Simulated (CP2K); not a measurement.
# PM3 run of C2H6GeS (SMILES S[CH]1[CH2][GeH2]1)

What is the energy change on altering one bond length of C2H6GeS at PM3? 

The results are computed with CP2K 2026.2.

4 further runs of the same task are left out: 4 set aside as unsound or not needed.

## Step 1: The structure to begin with

C2H6GeS has 10 atoms, charge 0, and is taken as a singlet. As SMILES, `S[CH]1[CH2][GeH2]1`. Geometry: a rough force-field guess. This is one conformer, not always the lowest.

Bond lengths: S1–C2 1.773 Å, C2–C3 1.444 Å, C2–Ge4 1.979 Å, C3–Ge4 1.963 Å, S1–H5 1.438 Å, C2–H6 1.128 Å, C3–H7 1.164 Å, C3–H8 1.067 Å, Ge4–H9 1.602 Å, Ge4–H10 1.503 Å. Some angles: S1–C2–C3 111.6°, S1–C2–Ge4 113.6°, C3–C2–Ge4 67.9°, C2–C3–Ge4 69.1°, C2–Ge4–C3 43.0°, S1–C2–H6 120.9°, C3–C2–H6 117.3°, Ge4–C2–H6 114.2°, C2–S1–H5 92.7°, C2–C3–H7 114.2°.

## Step 2: Energy and gradient at PM3

Input file run.inp:

```
&GLOBAL
  PROJECT_NAME run
  RUN_TYPE ENERGY_FORCE
  PRINT_LEVEL MEDIUM
&END GLOBAL
&FORCE_EVAL
  METHOD QUICKSTEP
  &DFT
    &QS
      METHOD PM3
      EPS_DEFAULT 1.0E-10
      &SE
        &COULOMB
          CUTOFF [angstrom] 50
          RC_RANGE [angstrom] 0
        &END COULOMB
        &EXCHANGE
          CUTOFF [angstrom] 50
          RC_RANGE [angstrom] 0
        &END EXCHANGE
      &END SE
    &END QS
    ! isolated system
    &POISSON
      PERIODIC NONE
      POISSON_SOLVER ANALYTIC
    &END POISSON
    ! self-consistent field
    &SCF
      SCF_GUESS ATOMIC
      EPS_SCF 1.0E-07
      MAX_SCF 40
      &OT
        MINIMIZER DIIS
        PRECONDITIONER FULL_ALL
      &END OT
      &OUTER_SCF
        EPS_SCF 1.0E-07
        MAX_SCF 8
      &END OUTER_SCF
    &END SCF
    &PRINT
      &MOMENTS
        PERIODIC F
        REFERENCE COM
        MAX_MOMENT 1
      &END MOMENTS
      &MO_CUBES
        NLUMO 5
        NHOMO -1
        WRITE_CUBE F
      &END MO_CUBES
      &HIRSHFELD OFF
      &END HIRSHFELD
    &END PRINT
  &END DFT
  ! atoms, cell and kinds
  &SUBSYS
    ! box in angstrom
    &CELL
      ABC 12.2 11.1 11.1
      PERIODIC NONE
    &END CELL
    &COORD
      UNIT bohr
      S     -3.3402799     0.4569358    -2.0422270
      C     -0.2297907     1.0848918    -0.9681067
      C      1.3623036    -1.1224973    -1.1602918
      Ge     0.5253439    -0.4006219     2.3808659
      H     -4.3781175     2.5511303    -0.6561129
      H      0.6840809     2.9812319    -1.3084464
      H      3.4874896    -0.6725535    -1.5112140
      H      0.6290898    -2.8272193    -1.9492525
      H     -1.3626815    -2.5726731     3.3204378
      H      2.7795982     0.4248104     3.9000168
    &END COORD
    &TOPOLOGY
      &CENTER_COORDINATES
      &END CENTER_COORDINATES
    &END TOPOLOGY
  &END SUBSYS
  &PRINT
    &FORCES ON
    &END FORCES
  &END PRINT
&END FORCE_EVAL
```

Launch:

```
$ OMP_NUM_THREADS=1 cp2k.psmp run.inp > run.out
```

The log of the run:

```text
CP2K| version string:                                       CP2K version 2026.2
[...]
 GLOBAL| Method name                                                        CP2K
[...]
 GLOBAL| Run type                                                   ENERGY_FORCE
[...]
                             - Atoms:                                         10
[...]
                             - Spherical basis functions:                     22
[...]
 Number of electrons:                                                         24
[...]
     1 OT DIIS     0.15E+00    0.0     0.33933423       -18.2178628344 -1.82E+01
[...]
    12 OT DIIS     0.15E+00    0.0     0.00000004       -22.1008313510 -9.52E-13
  *** SCF run converged in    12 steps ***
  Core-core repulsion energy [eV]:                           1308.63101792400835
  Core Hamiltonian energy [eV]:                              -895.51096579285058
  Two-electron integral energy [eV]:                        -2029.02851514682220
  Electronic energy [eV]:                                   -1910.02522336626157
  Total energy [eV]:                                         -601.39420544225345
  Atomic reference energy [eV]:                               603.50668406840271
  Heat of formation [kcal/mol]:                                48.71491826185260
[...]
 SE_DIPOLE| Moment [Debye]         -0.68247558      -1.18661654       1.00066610
 SE_DIPOLE| Derivative [a.u.]       0.00000000       0.00000000       0.00000000
 *** WARNING in qs_scf_post_se.F:140 :: Printing of MO cube files not ***
 *** implemented for Semi-Empirical method.                           ***
 ENERGY| Total FORCE_EVAL ( QS ) energy [hartree]            -22.100831351043396
 FORCES| Atomic forces [hartree/bohr]
 FORCES|   Atom     x               y               z               |f|
 FORCES|      1 -6.67922486E-03  3.20609083E-02  1.32875009E-02   3.53422066E-02
 FORCES|      2  1.40534319E-03  3.94502194E-03 -4.82063312E-03   6.38566294E-03
 FORCES|      3  5.42077274E-02  2.71982638E-02 -6.55282408E-03   6.10013342E-02
 FORCES|      4 -8.81026306E-03 -2.64515624E-02  1.48764414E-02   3.16008607E-02
 FORCES|      5 -3.85100137E-04 -1.73594882E-02 -1.34020446E-02   2.19343323E-02
 FORCES|      6 -1.15505045E-02 -1.41490824E-02  1.42446037E-03   1.83204742E-02
 FORCES|      7 -3.49351038E-02 -1.50127180E-02  2.61705915E-05   3.80242536E-02
 FORCES|      8 -1.26651311E-03 -1.44097759E-02 -7.80756597E-03   1.64378765E-02
 FORCES|      9  1.64601728E-02  2.42344492E-02 -4.96461488E-04   2.93000391E-02
 FORCES|     10 -8.44653389E-03 -5.60162591E-05  3.46495605E-03   9.12978603E-03
 FORCES| Sum     2.91433544E-16 -5.37764278E-16 -2.08166817E-16
 FORCES| Total atomic force                                       6.46109397E-16
[...]
```

It took 0.68 s on 1 thread of Arm Neoverse V1, shared host.

## Step 3: The distorted shape at the same level

Input file molecule.inp:

```
&FORCE_EVAL
 METHOD QS
 &DFT
  ! Quickstep
  &QS
   METHOD PM3
   EPS_DEFAULT 1.0E-10
   &SE
    &COULOMB
     CUTOFF [angstrom] 50
     RC_RANGE [angstrom] 0
    &END COULOMB
    &EXCHANGE
     CUTOFF [angstrom] 50
     RC_RANGE [angstrom] 0
    &END EXCHANGE
   &END SE
  &END QS
  ! isolated system
  &POISSON
   PERIODIC NONE
   POISSON_SOLVER ANALYTIC
  &END POISSON
  ! SCF settings
  &SCF
   SCF_GUESS ATOMIC
   EPS_SCF 1.0E-07
   MAX_SCF 40
   &OT
    MINIMIZER DIIS
    PRECONDITIONER FULL_ALL
   &END OT
   &OUTER_SCF
    EPS_SCF 1.0E-07
    MAX_SCF 8
   &END OUTER_SCF
  &END SCF
  ! extra output
  &PRINT
   &MOMENTS
    PERIODIC F
    REFERENCE COM
    MAX_MOMENT 1
   &END MOMENTS
   &MO_CUBES
    NLUMO 5
    NHOMO -1
    WRITE_CUBE F
   &END MO_CUBES
   &HIRSHFELD OFF
   &END HIRSHFELD
  &END PRINT
 &END DFT
 &SUBSYS
  ! vacuum box
  &CELL
   ABC 12.2 11.3 11.1
   PERIODIC NONE
  &END CELL
  &COORD
   UNIT bohr
   S     -2.6794143     1.2172180    -2.3711055
   C      0.4310749     1.8451739    -1.2969852
   C      2.0231691    -0.3622151    -1.4891703
   Ge     1.1862094     0.3596602     2.0519875
   H     -3.7172519     3.3114124    -0.9849914
   H      1.3449464     3.7415141    -1.6373249
   H      4.1483551     0.0877286    -1.8400925
   H      1.2899554    -2.0669371    -2.2781310
   H     -1.3626815    -2.5726731     3.3204378
   H      3.4404637     1.1850926     3.5711383
  &END COORD
  &TOPOLOGY
   &CENTER_COORDINATES
   &END CENTER_COORDINATES
  &END TOPOLOGY
 &END SUBSYS
 ! extra output
 &PRINT
  &FORCES ON
  &END FORCES
 &END PRINT
&END FORCE_EVAL
&GLOBAL
 PROJECT_NAME molecule
 RUN_TYPE ENERGY_FORCE
 PRINT_LEVEL MEDIUM
&END GLOBAL
```

Launch:

```
$ OMP_NUM_THREADS=1 cp2k.psmp -i molecule.inp > molecule.out 2>&1
```

The log of the run:

```text
CP2K| version string:                                       CP2K version 2026.2
[...]
 GLOBAL| Method name                                                        CP2K
[...]
 GLOBAL| Run type                                                   ENERGY_FORCE
[...]
                             - Atoms:                                         10
[...]
                             - Spherical basis functions:                     22
[...]
 Number of electrons:                                                         24
[...]
     1 OT DIIS     0.15E+00    0.0     0.33906267       -18.2374617488 -1.82E+01
[...]
    11 OT DIIS     0.15E+00    0.0     0.00000009       -22.0322199373 -1.35E-12
  *** SCF run converged in    11 steps ***
  Core-core repulsion energy [eV]:                           1296.42404135992160
  Core Hamiltonian energy [eV]:                              -894.50461659169684
  Two-electron integral energy [eV]:                        -2002.89323738777239
  Electronic energy [eV]:                                   -1895.95123528558315
  Total energy [eV]:                                         -599.52719392566144
  Atomic reference energy [eV]:                               603.50668406840271
  Heat of formation [kcal/mol]:                                91.76923005411335
[...]
 SE_DIPOLE| Moment [Debye]         -0.23745159      -0.75210664       0.82625283
 SE_DIPOLE| Derivative [a.u.]       0.00000000       0.00000000       0.00000000
 *** WARNING in qs_scf_post_se.F:140 :: Printing of MO cube files not ***
 *** implemented for Semi-Empirical method.                           ***
 ENERGY| Total FORCE_EVAL ( QS ) energy [hartree]            -22.032219937290201
 FORCES| Atomic forces [hartree/bohr]
 FORCES|   Atom     x               y               z               |f|
 FORCES|      1 -6.48651225E-03  3.16222254E-02  1.40661471E-02   3.52121637E-02
 FORCES|      2  2.46273406E-03 -4.47553054E-04 -3.50848426E-03   4.30985204E-03
 FORCES|      3  5.05786931E-02  2.91043397E-02 -4.59537051E-03   5.85353245E-02
 FORCES|      4 -3.15050924E-02 -5.02199449E-02  2.34001640E-02   6.37352445E-02
 FORCES|      5 -3.70066997E-04 -1.72399433E-02 -1.34707085E-02   2.18817865E-02
 FORCES|      6 -1.15690616E-02 -1.41696294E-02  2.00109224E-03   1.84017921E-02
 FORCES|      7 -3.49177556E-02 -1.50820837E-02  6.39447213E-04   3.80411330E-02
 FORCES|      8 -1.20684293E-03 -1.43475836E-02 -7.72430245E-03   1.63393535E-02
 FORCES|      9  4.28996386E-02  5.27188581E-02 -1.62684515E-02   6.98879067E-02
 FORCES|     10 -9.88573397E-03 -1.93868535E-03  5.46046665E-03   1.14587492E-02
 FORCES| Sum    -3.19189120E-16  2.49800181E-16  6.93889390E-17
 FORCES| Total atomic force                                       4.11213630E-16
[...]
```

Run time: 0.71 s. Hardware: 1 thread of Arm Neoverse V1, shared host.

## Step 4: Outcome

Level: PM3.

```
                                                          quantity          value
                                         first shape: total energy   -22.10083 Eh
                                        first shape: dipole moment         1.70 D
            first shape: heat of formation at this unrelaxed shape  48.7 kcal/mol
                             first shape: largest force on an atom     3.137 eV/Å
                                     distorted shape: total energy   -22.03222 Eh
                                    distorted shape: dipole moment         1.14 D
        distorted shape: heat of formation at this unrelaxed shape  91.8 kcal/mol
                         distorted shape: largest force on an atom     3.594 eV/Å
energy change with the Ge4–H9 bond stretched from 1.602 to 2.163 Å       1.867 eV
```

**Reading.** With the Ge4–H9 bond stretched from 1.602 to 2.163 Å the energy rises by 1.87 eV (43 kcal/mol). The first shape isn't relaxed at this level, so the change isn't measured from a minimum. The largest force (first shape) is 3.14 eV/Å: the shape isn't a stationary point for this species at this level.
